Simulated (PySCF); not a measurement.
# GaH₃: NMR shieldings, spin-spin couplings, relativistic core levels, part 2 of 2

PySCF 2.14.0. Atoms count from 0. Earlier steps stand in the parts before.

## 5. Relativistic core levels: PBE0/pcJ-1 Ga:dyall-v2z, spin–orbit

Job settings and geometry (Å):

```
{"job": {"kind": "hxps", "xc": "PBE0", "basis": {"default": "pcJ-1", "Ga": "dyall-v2z"}, "rel": "so", "holes": [[0, "2p"]]}, "charge": 0, "multiplicity": 1}
Ga     0.008421    -0.005002    -0.010799
H      0.021309     1.262460     0.917810
H      1.362639    -0.677276    -0.437449
H     -1.355286    -0.601569    -0.510787
```

With the program's defaults for keys left out, this is: PBE0/pcJ-1 Ga:dyall-v2z core ionisation, delta-SCF with one localised hole, X2C with spin-orbit coupling, screened-nuclear two-electron part, Gaussian nuclei, gas phase.

Log:

```text
spin-free SCF
coarse grid: 14832 points
cycle   1  E = -1945.3878791517  dE = -2.205e-01  |g| = 4.925e-01  |ddm| = 1.394e+00
cycle   2  E = -1945.3714335544  dE =  1.645e-02  |g| = 8.047e-01  |ddm| = 3.689e-01
cycle   3  E = -1945.4053206218  dE = -3.389e-02  |g| = 2.759e-02  |ddm| = 1.620e-01
cycle   4  E = -1945.4054621940  dE = -1.416e-04  |g| = 1.545e-02  |ddm| = 3.823e-02
cycle   5  E = -1945.4054893429  dE = -2.715e-05  |g| = 5.061e-04  |ddm| = 1.009e-02
cycle   6  E = -1945.4054893862  dE = -4.332e-08  |g| = 6.027e-05  |ddm| = 5.348e-04
final grid: 29408 points
cycle   7  E = -1945.4056092491  dE = -4.620e-08  |g| = 3.576e-04  |ddm| = 9.189e-05
cycle   8  E = -1945.4056092481  dE =  1.018e-09  |g| = 1.854e-04  |ddm| = 5.872e-05
cycle   9  E = -1945.4056092483  dE = -2.540e-10  |g| = 1.720e-04  |ddm| = 6.348e-05
cycle  10  E = -1945.4056092498  dE = -1.424e-09  |g| = 9.703e-07  |ddm| = 2.948e-05
converged SCF energy = -1945.4056092498
two-component SCF
cycle   1  E = -1945.3753185564  dE = -1.945e+03  |FDS-SDF| = 1.311e+01
cycle   2  E = -1945.4403888111  dE = -6.507e-02  |FDS-SDF| = 6.410e-02
cycle   3  E = -1945.4404392098  dE = -5.040e-05  |FDS-SDF| = 2.303e-03
cycle   4  E = -1945.4404401191  dE = -9.093e-07  |FDS-SDF| = 1.388e-03
cycle   5  E = -1945.4404402366  dE = -1.175e-07  |FDS-SDF| = 6.088e-04
cycle   6  E = -1945.4404402811  dE = -4.449e-08  |FDS-SDF| = 5.088e-05
cycle   7  E = -1945.4404402834  dE = -2.346e-09  |FDS-SDF| = 1.413e-05
converged, E = -1945.4404402834

Field gradients (au) and densities at the nuclei (bohr^-3)
atom        Vxx        Vyy        Vzz        centre      nuclear mean
  0 Ga    -2.2250    -2.2314     4.4564      26068.360      26045.977
  1 H     -0.0507    -0.0619     0.1126          0.400          0.400
  2 H     -0.0508    -0.0620     0.1128          0.400          0.400
  3 H     -0.0510    -0.0622     0.1132          0.400          0.400
without picture change
  0 Ga                           4.5896                     39418.258

Core orbital energies (eV)
atom   shell        mean    spread
  0 Ga 1s       -10274.598   0.000
  0 Ga 2s        -1281.275   0.000
  0 Ga 3s         -155.993   0.000
  0 Ga 4s          -12.959   0.000
  0 Ga 2p1/2     -1132.784   0.000
  0 Ga 2p3/2     -1105.230   0.087
  0 Ga 3p1/2      -107.592   0.000
  0 Ga 3p3/2      -103.895   0.220
  0 Ga 3d3/2       -22.829   0.190
  0 Ga 3d5/2       -22.347   0.235

hole in 2p3/2 of atom 0
cycle   1  E = -1903.1594204318  dE = -1.903e+03  |FDS-SDF| = 6.296e+00
cycle   2  E = -1902.9762804478  dE =  1.831e-01  |FDS-SDF| = 5.788e+00
cycle   3  E = -1904.2207931204  dE = -1.245e+00  |FDS-SDF| = 6.045e-01
cycle   4  E = -1904.2354564960  dE = -1.466e-02  |FDS-SDF| = 3.600e-02
cycle   5  E = -1904.2355154303  dE = -5.893e-05  |FDS-SDF| = 2.405e-03
cycle   6  E = -1904.2355165419  dE = -1.112e-06  |FDS-SDF| = 1.153e-03
cycle   7  E = -1904.2355167035  dE = -1.616e-07  |FDS-SDF| = 1.472e-04
cycle   8  E = -1904.2355167054  dE = -1.861e-09  |FDS-SDF| = 1.317e-05
converged, E = -1904.2355167054

Core binding energies (eV)
atom   line    delta-SCF   -orbital   splitting
  0 Ga 2p3/2    1121.264    1105.23    27.554
```

Wall time 6 s (1 thread of AMD EPYC 7R13, shared host); peak memory 0.53 GiB.

In short:

| quantity | value |
| --- | --- |
| energy from spin-orbit coupling | -0.0348 Eh |

## 6. NMR shieldings: PBE0/pcJ-1 Ga:dyall-v2z, spin-free

Job settings and geometry (Å):

```
{"job": {"kind": "hnmr", "xc": "PBE0", "basis": {"default": "pcJ-1", "Ga": "dyall-v2z"}, "rel": "sf"}, "charge": 0, "multiplicity": 1}
Ga     0.008421    -0.005002    -0.010799
H      0.021309     1.262460     0.917810
H      1.362639    -0.677276    -0.437449
H     -1.355286    -0.601569    -0.510787
```

Method: PBE0/pcJ-1 Ga:dyall-v2z GIAO NMR shielding, spin-free X2C, Gaussian nuclei, gas phase.

Log:

```text
spin-free SCF
coarse grid: 14832 points
cycle   1  E = -1945.3878791517  dE = -2.205e-01  |g| = 4.925e-01  |ddm| = 1.394e+00
cycle   2  E = -1945.3714335544  dE =  1.645e-02  |g| = 8.047e-01  |ddm| = 3.689e-01
cycle   3  E = -1945.4053206218  dE = -3.389e-02  |g| = 2.759e-02  |ddm| = 1.620e-01
cycle   4  E = -1945.4054621940  dE = -1.416e-04  |g| = 1.545e-02  |ddm| = 3.823e-02
cycle   5  E = -1945.4054893429  dE = -2.715e-05  |g| = 5.061e-04  |ddm| = 1.009e-02
cycle   6  E = -1945.4054893862  dE = -4.332e-08  |g| = 6.027e-05  |ddm| = 5.348e-04
final grid: 29408 points
cycle   7  E = -1945.4056092491  dE = -4.620e-08  |g| = 3.576e-04  |ddm| = 9.189e-05
cycle   8  E = -1945.4056092481  dE =  1.018e-09  |g| = 1.854e-04  |ddm| = 5.872e-05
cycle   9  E = -1945.4056092483  dE = -2.540e-10  |g| = 1.720e-04  |ddm| = 6.348e-05
cycle  10  E = -1945.4056092498  dE = -1.424e-09  |g| = 9.703e-07  |ddm| = 2.948e-05
converged SCF energy = -1945.4056092498
check of the scalar solution
cycle   1  E = -1945.4056092498  dE = -1.945e+03  |FDS-SDF| = 9.703e-07
cycle   2  E = -1945.4056092498  dE =  3.865e-12  |FDS-SDF| = 1.512e-06
converged, E = -1945.4056092498

Field gradients (au) and densities at the nuclei (bohr^-3)
atom        Vxx        Vyy        Vzz        centre      nuclear mean
  0 Ga    -2.2249    -2.2314     4.4563      26067.114      26044.730
  1 H     -0.0507    -0.0619     0.1126          0.400          0.400
  2 H     -0.0508    -0.0620     0.1128          0.400          0.400
  3 H     -0.0510    -0.0622     0.1132          0.400          0.400
without picture change
  0 Ga                           4.5903                     39418.468

Core orbital energies (eV)
atom   shell        mean    spread
  0 Ga 1s       -10274.685   0.000
  0 Ga 2s        -1281.290   0.000
  0 Ga 3s         -155.994   0.000
  0 Ga 4s          -12.960   0.000
  0 Ga 2p        -1114.296   0.130
  0 Ga 3p         -105.109   0.339
  0 Ga 3d          -22.539   0.308

Shielding tensors (ppm)
atom      isotropic    diamagn.    paramagn.     s11        s22        s33       span
  0 Ga     1166.79     2648.10    -1481.31     979.65     980.37    1540.35     560.70
  1 H        24.69       27.13       -2.44      19.47      21.89      32.71      13.24
  2 H        24.69       27.14       -2.45      19.47      21.89      32.72      13.25
  3 H        24.69       27.14       -2.45      19.47      21.89      32.72      13.26
```

Run time: 4.2 s. Hardware: 1 thread of AMD EPYC 7R13, shared host; peak memory 0.54 GiB.

## 7. NMR shieldings: PBE0/pcJ-1 Ga:dyall-v2z, non-relativistic

Job settings and geometry (Å):

```
{"job": {"kind": "hnmr", "xc": "PBE0", "basis": {"default": "pcJ-1", "Ga": "dyall-v2z"}, "rel": "nr"}, "charge": 0, "multiplicity": 1}
Ga     0.008421    -0.005002    -0.010799
H      0.021309     1.262460     0.917810
H      1.362639    -0.677276    -0.437449
H     -1.355286    -0.601569    -0.510787
```

Level: PBE0/pcJ-1 Ga:dyall-v2z GIAO NMR shielding, non-relativistic, Gaussian nuclei, gas phase.

Log:

```text
non-relativistic SCF
coarse grid: 14832 points
cycle   1  E = -1926.3231498810  dE = -1.095e+01  |g| = 1.719e+00  |ddm| = 1.434e+00
cycle   2  E = -1926.2642919610  dE =  5.886e-02  |g| = 1.567e+00  |ddm| = 5.148e-01
cycle   3  E = -1926.3633048538  dE = -9.901e-02  |g| = 5.390e-01  |ddm| = 3.806e-01
cycle   4  E = -1926.3772720241  dE = -1.397e-02  |g| = 1.822e-02  |ddm| = 8.867e-02
cycle   5  E = -1926.3772895010  dE = -1.748e-05  |g| = 1.370e-03  |ddm| = 5.004e-03
cycle   6  E = -1926.3772898556  dE = -3.545e-07  |g| = 6.011e-04  |ddm| = 1.857e-03
final grid: 29408 points
cycle   7  E = -1926.3773022316  dE =  3.213e-08  |g| = 1.143e-03  |ddm| = 6.479e-04
cycle   8  E = -1926.3773021202  dE =  1.114e-07  |g| = 1.933e-03  |ddm| = 6.685e-04
cycle   9  E = -1926.3773023054  dE = -1.852e-07  |g| = 4.916e-05  |ddm| = 3.447e-04
cycle  10  E = -1926.3773023057  dE = -2.890e-10  |g| = 9.979e-07  |ddm| = 3.295e-05
converged SCF energy = -1926.3773023057
check of the scalar solution
cycle   1  E = -1926.3773023057  dE = -1.926e+03  |FDS-SDF| = 9.979e-07
cycle   2  E = -1926.3773023057  dE = -1.364e-12  |FDS-SDF| = 1.708e-06
converged, E = -1926.3773023057

Field gradients (au) and densities at the nuclei (bohr^-3)
atom        Vxx        Vyy        Vzz        centre      nuclear mean
  0 Ga    -2.1513    -2.1576     4.3089      20177.665      20166.549
  1 H     -0.0521    -0.0632     0.1153          0.402          0.402
  2 H     -0.0522    -0.0633     0.1155          0.402          0.402
  3 H     -0.0524    -0.0635     0.1158          0.402          0.402

Core orbital energies (eV)
atom   shell        mean    spread
  0 Ga 1s       -10145.361   0.000
  0 Ga 2s        -1251.796   0.000
  0 Ga 3s         -151.137   0.000
  0 Ga 4s          -12.774   0.000
  0 Ga 2p        -1107.842   0.131
  0 Ga 3p         -103.970   0.347
  0 Ga 3d          -23.128   0.319

Shielding tensors (ppm)
atom      isotropic    diamagn.    paramagn.     s11        s22        s33       span
  0 Ga     1177.27     2638.80    -1461.53     997.24     997.92    1536.64     539.40
  1 H        24.90       27.33       -2.43      19.71      22.08      32.90      13.19
  2 H        24.90       27.34       -2.43      19.71      22.08      32.92      13.20
  3 H        24.90       27.34       -2.44      19.71      22.08      32.92      13.21
```

It took 3.4 s on 1 thread of AMD EPYC 7R13, shared host; peak memory 0.54 GiB.

## 8. Spin-spin couplings: PBE0/pcJ-1 Ga:dyall-v2z, non-relativistic

Job settings and geometry (Å):

```
{"job": {"kind": "hj", "xc": "PBE0", "basis": {"default": "pcJ-1", "Ga": "dyall-v2z"}, "rel": "nr", "atoms": [0]}, "charge": 0, "multiplicity": 1}
Ga     0.008421    -0.005002    -0.010799
H      0.021309     1.262460     0.917810
H      1.362639    -0.677276    -0.437449
H     -1.355286    -0.601569    -0.510787
```

Method: PBE0/pcJ-1 Ga:dyall-v2z indirect spin-spin coupling, non-relativistic, Gaussian nuclei, gas phase.

Log:

```text
non-relativistic SCF
coarse grid: 14832 points
cycle   1  E = -1926.3231498810  dE = -1.095e+01  |g| = 1.719e+00  |ddm| = 1.434e+00
cycle   2  E = -1926.2642919610  dE =  5.886e-02  |g| = 1.567e+00  |ddm| = 5.148e-01
cycle   3  E = -1926.3633048538  dE = -9.901e-02  |g| = 5.390e-01  |ddm| = 3.806e-01
cycle   4  E = -1926.3772720241  dE = -1.397e-02  |g| = 1.822e-02  |ddm| = 8.867e-02
cycle   5  E = -1926.3772895010  dE = -1.748e-05  |g| = 1.370e-03  |ddm| = 5.004e-03
cycle   6  E = -1926.3772898556  dE = -3.545e-07  |g| = 6.011e-04  |ddm| = 1.857e-03
final grid: 29408 points
cycle   7  E = -1926.3773022316  dE =  3.213e-08  |g| = 1.143e-03  |ddm| = 6.479e-04
cycle   8  E = -1926.3773021202  dE =  1.114e-07  |g| = 1.933e-03  |ddm| = 6.685e-04
cycle   9  E = -1926.3773023054  dE = -1.852e-07  |g| = 4.916e-05  |ddm| = 3.447e-04
cycle  10  E = -1926.3773023057  dE = -2.890e-10  |g| = 9.979e-07  |ddm| = 3.295e-05
converged SCF energy = -1926.3773023057
two-component SCF
cycle   1  E = -1926.3773023057  dE = -1.926e+03  |FDS-SDF| = 9.979e-07
cycle   2  E = -1926.3773023057  dE =  1.364e-12  |FDS-SDF| = 1.708e-06
converged, E = -1926.3773023057

Indirect spin-spin couplings
  i        j     bonds      J/Hz   K/1e19 T2/J   anisotropy/Hz
  0  69Ga   1   1H    1      674.19      233.19        52.7
  0  69Ga   2   1H    1      673.37      232.91        52.6
  0  69Ga   3   1H    1      674.84      233.42        52.4
```

Wall time 6 s (1 thread of AMD EPYC 7R13, shared host); peak memory 0.47 GiB.

## 9. Shieldings side by side

| run | Ga0 | H2 | H1 | H3 | time |
| --- | --- | --- | --- | --- | --- |
| step 3, PBE0/pcJ-1 Ga:dyall-v2z, spin–orbit | 1352.4 | 23.0 | 23.0 | 23.0 | 11 s |
| step 6, PBE0/pcJ-1 Ga:dyall-v2z, spin-free | 1166.8 | 24.7 | 24.7 | 24.7 | 4.2 s |
| step 7, PBE0/pcJ-1 Ga:dyall-v2z, non-relativistic | 1177.3 | 24.9 | 24.9 | 24.9 | 3.4 s |

## 10. Results

The summary covers parts 1 to 2.

| quantity | value |
| --- | --- |
| point group | D3h |
| rotational constants (main isotopes) | 135.63, 135.34, 67.74 GHz |
| energy from spin-orbit coupling (step 3, PBE0/pcJ-1 Ga:dyall-v2z, spin–orbit) | -0.0348 Eh |
| shieldings (step 3, PBE0/pcJ-1 Ga:dyall-v2z, spin–orbit) | Ga0 1352.4, H1 23.0, H2 23.0, H3 23.0 ppm |
| potential on the surface of density 0.002 e/bohr³, 1st and 99th percentile | -0.28 V and 2.98 V |
| energy from spin-orbit coupling (step 4, PBE0/pcJ-1 Ga:dyall-v2z, spin–orbit) | -0.0348 Eh |
| largest reduced coupling (step 4, PBE0/pcJ-1 Ga:dyall-v2z, spin–orbit) | Ga0–H3: J = 744.8 Hz, K = 258·10¹⁹ T²/J |
| Ga0 2p3/2 binding energy (step 5, PBE0/pcJ-1 Ga:dyall-v2z, spin–orbit) | 1121.3 eV, 2p1/2 1148.8 eV |
| energy from spin-orbit coupling (step 5, PBE0/pcJ-1 Ga:dyall-v2z, spin–orbit) | -0.0348 Eh |
| shieldings (step 6, PBE0/pcJ-1 Ga:dyall-v2z, spin-free) | Ga0 1166.8, H1 24.7, H2 24.7, H3 24.7 ppm |
| shieldings (step 7, PBE0/pcJ-1 Ga:dyall-v2z, non-relativistic) | Ga0 1177.3, H1 24.9, H2 24.9, H3 24.9 ppm |
| largest reduced coupling (step 8, PBE0/pcJ-1 Ga:dyall-v2z, non-relativistic) | Ga0–H3: J = 674.8 Hz, K = 233·10¹⁹ T²/J |

In words: The start of the PBE0/def2-SVP relaxation was shaken at random by about 0.01 Å, so part of the energy gained, and of the first lengths quoted, undoes that. The optimisation took 5 steps and gained 0.029 eV; among the close pairs (by a distance rule), Ga0–H2 changed most, from 1.520 to 1.571 Å. No frequency check was run at this level, so the end point may be a saddle. In step 3, Ga0 has the widest tensor, 513 ppm. Ga0 moves most between the runs, by 186 ppm; the labels say what changes from run to run.
